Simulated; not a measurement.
# Be5Au: the cost of one run

Program: an electronic-structure code. Level of theory: DFT PBEsol, scalar-relativistic, plane waves, PAW. These are calculated values, not measurements.

### 1 Starting point

It takes space group F-43m (No. 216, cubic). Conventional cell: a = 6.072 Å, b = 6.072 Å, c = 6.072 Å, α = 90.00°, β = 90.00°, γ = 90.00°. Be (site symmetry 3m) has 9 Be at 2.14 to 2.52 Å and 3 Au at 2.52 Å in its first shell of neighbours. Around Be (site symmetry -43m) lie 12 Be at 2.52 Å and 4 Au at 2.63 Å. Around Au (site symmetry -43m) lie 16 Be at 2.52 to 2.63 Å.

Structure file:

```
CELL_PARAMETERS angstrom
0.00000 3.03608 3.03608
3.03608 0.00000 3.03608
3.03608 3.03608 0.00000
ATOMIC_POSITIONS crystal
Be 0.37525 0.87425 0.37525
Be 0.37525 0.37525 0.87425
Be 0.37525 0.37525 0.37525
Be 0.87425 0.37525 0.37525
Be 0.75000 0.75000 0.75000
Au 0.00000 0.00000 0.00000
```

It is the result of an earlier relaxation at this level (volume 9.33 Å³/atom; gap on the mesh: none (metal)).

The unstrained cell comes from an earlier run at this level (6 atoms, E(σ→0) -13459.5593 eV, gap none (metal)).

### 2 At -1.0 %

The input, input.yaml:

```yaml
crystal:
  lattice:
    - [-0.0189755307, 3.0246996002, 3.0436751309]
    - [3.0246996002, -0.0189755307, 3.0436751309]
    - [3.0057240694, 3.0057240694, 0.0]
  atoms:
    - { symbol: Be, position: [0.3752511074, 0.8742466779, 0.3752511074] }
    - { symbol: Be, position: [0.3752511074, 0.3752511074, 0.8742466779] }
    - { symbol: Be, position: [0.3752511074, 0.3752511074, 0.3752511074] }
    - { symbol: Be, position: [0.8742466779, 0.3752511074, 0.3752511074] }
    - { symbol: Be, position: [0.75, 0.75, 0.75] }
    - { symbol: Au, position: [0.0, 0.0, 0.0] }
basis:
  ecutwfc: 420
kpoints:
  mp_grid: { grid: [10, 10, 10] }
hamiltonian:
  xc: pbesol
scf:
  occupations: { method: gaussian, width: 0.1 }
output:
  forces: true
  stress: true
  eigenvalues: true
relax:
  adjacent_minimum: "off"
  f_tol: 0.008
  max_steps: 40
  cell: { stress_tol: 0.015, fix: [c, angles] }
```

Command:

```bash
> dft run input.yaml --threads 1 --pin off --max-ram 2560MiB --backend cpu --events-out ev --progress --plain --runs-dir out
```

What time and memory should one allow on 1 thread of Arm Neoverse V2, shared host?

About 1.7 min, with a peak of 0.61 GiB.
